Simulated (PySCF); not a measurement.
# C₃H₁₀Si₂: core binding energies at several levels of theory, part 3 of 4

PySCF 2.14.0. Atoms count from 0. The steps go on from the part before.

### Step 7. Core-electron binding energies: SCAN, X2C

The job: settings as JSON, then the geometry in Å.

```
{"job": {"kind": "xps", "basis": "pcX-1"}, "charge": 0, "multiplicity": 1}
C     -1.866413    -1.736088    -0.399474
C     -1.118920    -0.932929     0.366813
Si    -0.042784     0.449507    -0.296809
C     -0.398585     2.078867     0.580459
Si     2.214086    -0.124437     0.024809
H     -1.907575    -1.618265    -1.488433
H     -2.470856    -2.547508     0.021790
H     -1.122451    -1.107370     1.452031
H     -0.303848     0.575748    -1.767906
H     -1.448619     2.378687     0.440429
H      0.245203     2.882855     0.191064
H     -0.208443     1.986488     1.661186
H      2.480469    -0.330196     1.485519
H      2.569873    -1.385968    -0.696601
H      3.121281     0.966751    -0.456567
```

Level: delta-SCF UKS SCAN, pcX-1 on the ionised atom, pcseg-1 elsewhere, spin-free X2C.

The log of the run:

```text
ground state, core basis on atom 0 (C), 138 functions
  cycle   1  E = -700.25690362  |g| = 5.00e-01
  cycle   2  E = -700.20336333  |g| = 6.45e-01
  cycle   3  E = -700.32482620  |g| = 6.80e-02
  cycle   4  E = -700.32554707  |g| = 5.42e-02
  cycle   5  E = -700.32632728  |g| = 1.03e-02
  cycle   6  E = -700.32636224  |g| = 1.87e-03
  cycle   7  E = -700.32636391  |g| = 5.37e-04
  cycle   8  E = -700.32636461  |g| = 2.69e-04
  E(ground) = -700.39518388 Eh
hole in C 1s of atom 0
  cycle   1  E = -689.07508540  |g| = 1.50e+00
  cycle   2  E = -687.66295289  |g| = 2.01e+00
  cycle   3  E = -689.45826004  |g| = 5.49e-01
  cycle   4  E = -689.57767301  |g| = 3.71e-01
  cycle   5  E = -689.65159712  |g| = 1.29e-01
  cycle   6  E = -689.65973543  |g| = 3.03e-02
  cycle   7  E = -689.66041823  |g| = 6.67e-03
  cycle   8  E = -689.66046093  |g| = 3.93e-03
  cycle   9  E = -689.66047422  |g| = 2.21e-03
  cycle  10  E = -689.66048066  |g| = 9.38e-04
  cycle  11  E = -689.66048294  |g| = 4.08e-04
  E(ion) = -689.72827740 Eh   <S^2> = 0.7886   hole on atom = 1.000   binding energy = 290.261 eV
ground state, core basis on atom 1 (C), 138 functions
  cycle   1  E = -700.32511806  |g| = 6.07e-02
  cycle   2  E = -700.32144709  |g| = 1.30e-01
  cycle   3  E = -700.32601400  |g| = 6.83e-03
  cycle   4  E = -700.32602722  |g| = 3.23e-03
  cycle   5  E = -700.32603073  |g| = 7.67e-04
  cycle   6  E = -700.32603035  |g| = 2.06e-04
  E(ground) = -700.39507879 Eh
hole in C 1s of atom 1
  cycle   1  E = -689.08536462  |g| = 1.51e+00
  cycle   2  E = -686.84712212  |g| = 2.16e+00
  cycle   3  E = -689.37838403  |g| = 6.25e-01
  cycle   4  E = -689.57975830  |g| = 4.16e-01
  cycle   5  E = -689.65224254  |g| = 1.79e-01
  cycle   6  E = -689.66912299  |g| = 2.39e-02
  cycle   7  E = -689.66959086  |g| = 7.99e-03
  cycle   8  E = -689.66971257  |g| = 4.63e-03
  cycle   9  E = -689.66977839  |g| = 3.32e-03
  cycle  10  E = -689.66982137  |g| = 1.75e-03
  cycle  11  E = -689.66983422  |g| = 9.11e-04
  cycle  12  E = -689.66983831  |g| = 5.44e-04
  cycle  13  E = -689.66983805  |g| = 2.16e-04
  E(ion) = -689.73740487 Eh   <S^2> = 0.8176   hole on atom = 1.000   binding energy = 290.010 eV
ground state, core basis on atom 2 (Si), 150 functions
  cycle   1  E = -700.42316528  |g| = 1.83e-01
  cycle   2  E = -700.42197668  |g| = 7.99e-02
  cycle   3  E = -700.41985753  |g| = 1.16e-01
  cycle   4  E = -700.42363392  |g| = 1.10e-02
  cycle   5  E = -700.42366484  |g| = 4.30e-03
  cycle   6  E = -700.42366711  |g| = 3.31e-04
  E(ground) = -700.45001300 Eh
hole in Si 1s of atom 2
  cycle   1  E = -631.50692207  |g| = 4.35e+00
  cycle   2  E = -631.52330944  |g| = 2.15e+00
  cycle   3  E = -632.02823533  |g| = 9.05e-01
  cycle   4  E = -632.45828183  |g| = 4.40e-01
  cycle   5  E = -632.55347400  |g| = 2.11e-01
  cycle   6  E = -632.57937437  |g| = 3.22e-02
  cycle   7  E = -632.57983494  |g| = 1.44e-02
  cycle   8  E = -632.57994990  |g| = 5.32e-03
  cycle   9  E = -632.57996835  |g| = 1.34e-03
  cycle  10  E = -632.57996881  |g| = 5.69e-04
  cycle  11  E = -632.57996960  |g| = 2.09e-04
  E(ion) = -632.61469606 Eh   <S^2> = 0.7524   hole on atom = 1.000   binding energy = 1845.893 eV
hole in Si 2p of atom 2
  cycle   1  E = -696.16284932  |g| = 1.24e+00
  cycle   2  E = -695.91832861  |g| = 1.17e+00
  cycle   3  E = -696.40805450  |g| = 3.74e-01
  cycle   4  E = -696.47919759  |g| = 1.89e-01
  cycle   5  E = -696.49708037  |g| = 6.54e-02
  cycle   6  E = -696.49966984  |g| = 1.45e-02
  cycle   7  E = -696.49978238  |g| = 5.00e-03
  cycle   8  E = -696.49979729  |g| = 1.36e-03
  cycle   9  E = -696.49979884  |g| = 7.99e-04
  cycle  10  E = -696.49979930  |g| = 1.58e-04
  E(ion) = -696.53787543 Eh   <S^2> = 0.7519   hole on atom = 1.002   binding energy = 106.455 eV
  2p3/2 = 106.239 eV   2p1/2 = 106.859 eV
ground state, core basis on atom 3 (C), 138 functions
  cycle   1  E = -700.32512736  |g| = 4.52e-02
  cycle   2  E = -700.32482767  |g| = 5.36e-02
  cycle   3  E = -700.32563905  |g| = 9.82e-03
  cycle   4  E = -700.32565628  |g| = 6.15e-03
  cycle   5  E = -700.32566477  |g| = 1.73e-03
  cycle   6  E = -700.32566561  |g| = 2.21e-04
  E(ground) = -700.39427358 Eh
hole in C 1s of atom 3
  cycle   1  E = -689.09418010  |g| = 1.50e+00
  cycle   2  E = -688.47420451  |g| = 1.74e+00
  cycle   3  E = -689.60714026  |g| = 3.51e-01
  cycle   4  E = -689.63693637  |g| = 2.12e-01
  cycle   5  E = -689.66224863  |g| = 7.68e-02
  cycle   6  E = -689.66539153  |g| = 2.61e-02
  cycle   7  E = -689.66577616  |g| = 4.52e-03
  cycle   8  E = -689.66578703  |g| = 2.28e-03
  cycle   9  E = -689.66579301  |g| = 7.18e-04
  cycle  10  E = -689.66579402  |g| = 3.44e-04
  E(ion) = -689.73301608 Eh   <S^2> = 0.7670   hole on atom = 1.000   binding energy = 290.108 eV
ground state, core basis on atom 4 (Si), 150 functions
  cycle   1  E = -700.42220894  |g| = 1.82e-01
  cycle   2  E = -700.42194280  |g| = 5.34e-02
  cycle   3  E = -700.42174288  |g| = 5.55e-02
  cycle   4  E = -700.42261774  |g| = 8.63e-03
  cycle   5  E = -700.42262854  |g| = 5.34e-03
  cycle   6  E = -700.42263712  |g| = 3.74e-04
  E(ground) = -700.44903179 Eh
hole in Si 1s of atom 4
  cycle   1  E = -631.50961511  |g| = 4.35e+00
  cycle   2  E = -631.68818892  |g| = 2.06e+00
  cycle   3  E = -632.24546846  |g| = 6.99e-01
  cycle   4  E = -632.51211284  |g| = 3.12e-01
  cycle   5  E = -632.56179183  |g| = 1.67e-01
  cycle   6  E = -632.57722409  |g| = 5.18e-02
  cycle   7  E = -632.57849398  |g| = 1.78e-02
  cycle   8  E = -632.57868126  |g| = 4.21e-03
  cycle   9  E = -632.57868910  |g| = 1.45e-03
  cycle  10  E = -632.57869088  |g| = 4.76e-04
  E(ion) = -632.61357000 Eh   <S^2> = 0.7525   hole on atom = 1.000   binding energy = 1845.897 eV
hole in Si 2p of atom 4
  cycle   1  E = -696.16504092  |g| = 1.23e+00
  cycle   2  E = -696.05919862  |g| = 1.04e+00
  cycle   3  E = -696.45525147  |g| = 2.43e-01
  cycle   4  E = -696.48802461  |g| = 1.28e-01
  cycle   5  E = -696.49518263  |g| = 6.72e-02
  cycle   6  E = -696.49780630  |g| = 1.71e-02
  cycle   7  E = -696.49796911  |g| = 3.30e-03
  cycle   8  E = -696.49797675  |g| = 1.12e-03
  cycle   9  E = -696.49797772  |g| = 4.23e-04
  E(ion) = -696.53654090 Eh   <S^2> = 0.7527   hole on atom = 1.002   binding energy = 106.464 eV
  2p3/2 = 106.267 eV   2p1/2 = 106.887 eV
```

Run time: 46 s. Hardware: 1 thread of Arm Neoverse V1, shared host; peak memory 0.46 GiB.

Binding energies by hole, beside the orbital energy of the ground state; the difference holds orbital relaxation and, for a density functional, its self-interaction error:

| hole | stands for | environment | ΔSCF (eV; 2p as the shell's mean) | −ε (eV) | ⟨S²⟩ |
| --- | --- | --- | --- | --- | --- |
| C1s on C0 | C0 | terminal =CH2 carbon | 290.26 | 273.8 | 0.789 |
| C1s on C1 | C1 | alkene CH | 290.01 | 273.5 | 0.818 |
| Si1s on Si2 | Si2 | silicon bonded to 2 C, Si, H | 1845.89 | 1793.1 | 0.752 |
| Si2p on Si2 | Si2 | silicon bonded to 2 C, Si, H | 106.45 | 96.0 | 0.752 |
| C1s on C3 | C3 | methyl carbon bonded to Si | 290.11 | 273.3 | 0.767 |
| Si1s on Si4 | Si4 | silicon bonded to Si, 3 H | 1845.90 | 1793.0 | 0.753 |
| Si2p on Si4 | Si4 | silicon bonded to Si, 3 H | 106.47 | 95.9 | 0.753 |

With the spin-orbit splitting: Si2 2p3/2 106.24, 2p1/2 106.86 eV; Si4 2p3/2 106.27, 2p1/2 106.89 eV. The table gives each 2p level as the mean over the whole 2p shell (two parts 2p3/2, one part 2p1/2), which differs a little from the single hole in the log.

### Step 8. X-ray photoelectron lines: SCAN, X2C

The job, as its differences from that of step 7:

```diff
@@ -1,2 +1,2 @@
-{"job": {"kind": "xps", "basis": "pcX-1"}, "charge": 0, "multiplicity": 1}
+{"job": {"kind": "xps", "basis": "def2-TZVP"}, "charge": 0, "multiplicity": 1}
 C     -1.866413    -1.736088    -0.399474
```

Method: delta-SCF UKS SCAN, def2-TZVP on the ionised atom, pcseg-1 elsewhere, spin-free X2C.

The log of the run:

```text
ground state, core basis on atom 0 (C), 145 functions
  cycle   1  E = -700.27241059  |g| = 5.09e-01
  cycle   2  E = -700.21261770  |g| = 6.68e-01
  cycle   3  E = -700.34338538  |g| = 6.88e-02
  cycle   4  E = -700.34416373  |g| = 5.40e-02
  cycle   5  E = -700.34494792  |g| = 1.04e-02
  cycle   6  E = -700.34498334  |g| = 2.04e-03
  cycle   7  E = -700.34498419  |g| = 6.02e-04
  cycle   8  E = -700.34498511  |g| = 3.13e-04
  E(ground) = -700.41435777 Eh
hole in C 1s of atom 0
  cycle   1  E = -689.09291145  |g| = 1.46e+00
  cycle   2  E = -687.68817375  |g| = 1.87e+00
  cycle   3  E = -689.42318942  |g| = 5.97e-01
  cycle   4  E = -689.60692418  |g| = 3.20e-01
  cycle   5  E = -689.65251670  |g| = 1.50e-01
  cycle   6  E = -689.66390309  |g| = 2.98e-02
  cycle   7  E = -689.66456771  |g| = 6.74e-03
  cycle   8  E = -689.66461478  |g| = 4.46e-03
  cycle   9  E = -689.66463272  |g| = 2.32e-03
  cycle  10  E = -689.66464286  |g| = 1.09e-03
  cycle  11  E = -689.66464317  |g| = 4.12e-04
  E(ion) = -689.73267602 Eh   <S^2> = 0.7876   hole on atom = 1.000   binding energy = 290.663 eV
ground state, core basis on atom 1 (C), 145 functions
  cycle   1  E = -700.34509664  |g| = 3.23e-02
  cycle   2  E = -700.34402682  |g| = 7.02e-02
  cycle   3  E = -700.34537906  |g| = 4.37e-03
  cycle   4  E = -700.34538325  |g| = 2.09e-03
  cycle   5  E = -700.34538607  |g| = 5.01e-04
  cycle   6  E = -700.34538439  |g| = 1.62e-04
  E(ground) = -700.41494146 Eh
hole in C 1s of atom 1
  cycle   1  E = -689.10298737  |g| = 1.47e+00
  cycle   2  E = -686.86465513  |g| = 2.02e+00
  cycle   3  E = -689.33148290  |g| = 6.79e-01
  cycle   4  E = -689.59570654  |g| = 3.89e-01
  cycle   5  E = -689.65300177  |g| = 1.92e-01
  cycle   6  E = -689.67312332  |g| = 2.66e-02
  cycle   7  E = -689.67371335  |g| = 8.55e-03
  cycle   8  E = -689.67385475  |g| = 5.21e-03
  cycle   9  E = -689.67393553  |g| = 3.84e-03
  cycle  10  E = -689.67398084  |g| = 2.62e-03
  cycle  11  E = -689.67399914  |g| = 1.45e-03
  cycle  12  E = -689.67400612  |g| = 5.72e-04
  cycle  13  E = -689.67400633  |g| = 2.09e-04
  E(ion) = -689.74184476 Eh   <S^2> = 0.8176   hole on atom = 1.000   binding energy = 290.430 eV
ground state, core basis on atom 2 (Si), 147 functions
  cycle   1  E = -700.37139035  |g| = 4.30e-02
  cycle   2  E = -700.37067231  |g| = 6.04e-02
  cycle   3  E = -700.37154302  |g| = 2.07e-02
  cycle   4  E = -700.37165766  |g| = 2.09e-03
  cycle   5  E = -700.37166097  |g| = 5.39e-04
  cycle   6  E = -700.37166086  |g| = 1.04e-04
  E(ground) = -700.39901931 Eh
hole in Si 1s of atom 2
  cycle   1  E = -631.43636287  |g| = 2.96e+00
  cycle   2  E = -631.32659828  |g| = 1.80e+00
  cycle   3  E = -631.90976063  |g| = 8.14e-01
  cycle   4  E = -632.32152417  |g| = 3.36e-01
  cycle   5  E = -632.36836977  |g| = 1.89e-01
  cycle   6  E = -632.38986077  |g| = 2.02e-02
  cycle   7  E = -632.39004173  |g| = 1.18e-02
  cycle   8  E = -632.39012250  |g| = 3.71e-03
  cycle   9  E = -632.39012899  |g| = 1.49e-03
  cycle  10  E = -632.39013258  |g| = 5.02e-04
  cycle  11  E = -632.39013172  |g| = 2.48e-04
  E(ion) = -632.42547143 Eh   <S^2> = 0.7523   hole on atom = 1.000   binding energy = 1849.654 eV
hole in Si 2p of atom 2
  cycle   1  E = -696.11064460  |g| = 1.19e+00
  cycle   2  E = -695.79957280  |g| = 1.15e+00
  cycle   3  E = -696.32813069  |g| = 4.16e-01
  cycle   4  E = -696.42196382  |g| = 1.94e-01
  cycle   5  E = -696.44094825  |g| = 6.65e-02
  cycle   6  E = -696.44358290  |g| = 1.68e-02
  cycle   7  E = -696.44375471  |g| = 4.37e-03
  cycle   8  E = -696.44376440  |g| = 1.52e-03
  cycle   9  E = -696.44376403  |g| = 7.68e-04
  cycle  10  E = -696.44376662  |g| = 1.53e-04
  E(ion) = -696.48408668 Eh   <S^2> = 0.7520   hole on atom = 1.003   binding energy = 106.531 eV
  2p3/2 = 106.316 eV   2p1/2 = 106.927 eV
ground state, core basis on atom 3 (C), 145 functions
  cycle   1  E = -700.34387033  |g| = 2.26e-02
  cycle   2  E = -700.34381929  |g| = 2.49e-02
  cycle   3  E = -700.34399281  |g| = 4.13e-03
  cycle   4  E = -700.34399342  |g| = 2.07e-03
  cycle   5  E = -700.34399731  |g| = 7.00e-04
  cycle   6  E = -700.34399638  |g| = 1.69e-04
  E(ground) = -700.41289387 Eh
hole in C 1s of atom 3
  cycle   1  E = -689.11072177  |g| = 1.47e+00
  cycle   2  E = -688.52479382  |g| = 1.60e+00
  cycle   3  E = -689.58863776  |g| = 3.95e-01
  cycle   4  E = -689.63958731  |g| = 2.14e-01
  cycle   5  E = -689.66558179  |g| = 7.19e-02
  cycle   6  E = -689.66837695  |g| = 2.51e-02
  cycle   7  E = -689.66872843  |g| = 4.73e-03
  cycle   8  E = -689.66874429  |g| = 2.32e-03
  cycle   9  E = -689.66874845  |g| = 6.64e-04
  cycle  10  E = -689.66874903  |g| = 3.47e-04
  E(ion) = -689.73607548 Eh   <S^2> = 0.7658   hole on atom = 1.000   binding energy = 290.531 eV
ground state, core basis on atom 4 (Si), 147 functions
  cycle   1  E = -700.36679243  |g| = 4.09e-02
  cycle   2  E = -700.36680035  |g| = 2.57e-02
  cycle   3  E = -700.36687717  |g| = 1.04e-02
  cycle   4  E = -700.36691054  |g| = 1.98e-03
  cycle   5  E = -700.36690922  |g| = 8.14e-04
  cycle   6  E = -700.36690917  |g| = 2.04e-04
  E(ground) = -700.39415325 Eh
hole in Si 1s of atom 4
  cycle   1  E = -631.43315204  |g| = 2.95e+00
  cycle   2  E = -631.30610736  |g| = 1.76e+00
  cycle   3  E = -631.93427878  |g| = 7.48e-01
  cycle   4  E = -632.34892995  |g| = 2.28e-01
  cycle   5  E = -632.36319274  |g| = 1.77e-01
  cycle   6  E = -632.38090981  |g| = 5.05e-02
  cycle   7  E = -632.38224851  |g| = 1.19e-02
  cycle   8  E = -632.38233207  |g| = 3.86e-03
  cycle   9  E = -632.38234074  |g| = 1.74e-03
  cycle  10  E = -632.38234210  |g| = 6.13e-04
  cycle  11  E = -632.38234293  |g| = 2.15e-04
  E(ion) = -632.41769470 Eh   <S^2> = 0.7524   hole on atom = 1.000   binding energy = 1849.734 eV
hole in Si 2p of atom 4
  cycle   1  E = -696.10665789  |g| = 1.18e+00
  cycle   2  E = -695.91540850  |g| = 1.02e+00
  cycle   3  E = -696.36694475  |g| = 3.02e-01
  cycle   4  E = -696.42642049  |g| = 1.21e-01
  cycle   5  E = -696.43173409  |g| = 7.52e-02
  cycle   6  E = -696.43494884  |g| = 2.21e-02
  cycle   7  E = -696.43522773  |g| = 3.39e-03
  cycle   8  E = -696.43523788  |g| = 1.39e-03
  cycle   9  E = -696.43523700  |g| = 5.16e-04
  cycle  10  E = -696.43523811  |g| = 3.05e-04
  E(ion) = -696.47564888 Eh   <S^2> = 0.7526   hole on atom = 1.003   binding energy = 106.628 eV
  2p3/2 = 106.436 eV   2p1/2 = 107.047 eV
```

Run time: 52 s. Hardware: 1 thread of Arm Neoverse V1, shared host; peak memory 0.51 GiB.

Binding energies by hole, beside the orbital energy of the ground state; the difference holds orbital relaxation and, for a density functional, its self-interaction error:

| hole | stands for | environment | ΔSCF (eV; 2p as the shell's mean) | −ε (eV) | ⟨S²⟩ |
| --- | --- | --- | --- | --- | --- |
| C1s on C0 | C0 | terminal =CH2 carbon | 290.66 | 273.8 | 0.788 |
| C1s on C1 | C1 | alkene CH | 290.43 | 273.5 | 0.818 |
| Si1s on Si2 | Si2 | silicon bonded to 2 C, Si, H | 1849.65 | 1794.0 | 0.752 |
| Si2p on Si2 | Si2 | silicon bonded to 2 C, Si, H | 106.52 | 96.0 | 0.752 |
| C1s on C3 | C3 | methyl carbon bonded to Si | 290.53 | 273.3 | 0.766 |
| Si1s on Si4 | Si4 | silicon bonded to Si, 3 H | 1849.73 | 1794.0 | 0.752 |
| Si2p on Si4 | Si4 | silicon bonded to Si, 3 H | 106.64 | 96.0 | 0.753 |

With the spin-orbit splitting: Si2 2p3/2 106.32, 2p1/2 106.93 eV; Si4 2p3/2 106.44, 2p1/2 107.05 eV. The table gives each 2p level as the mean over the whole 2p shell (two parts 2p3/2, one part 2p1/2), which differs a little from the single hole in the log.

(Continued in part 4 of 4.)
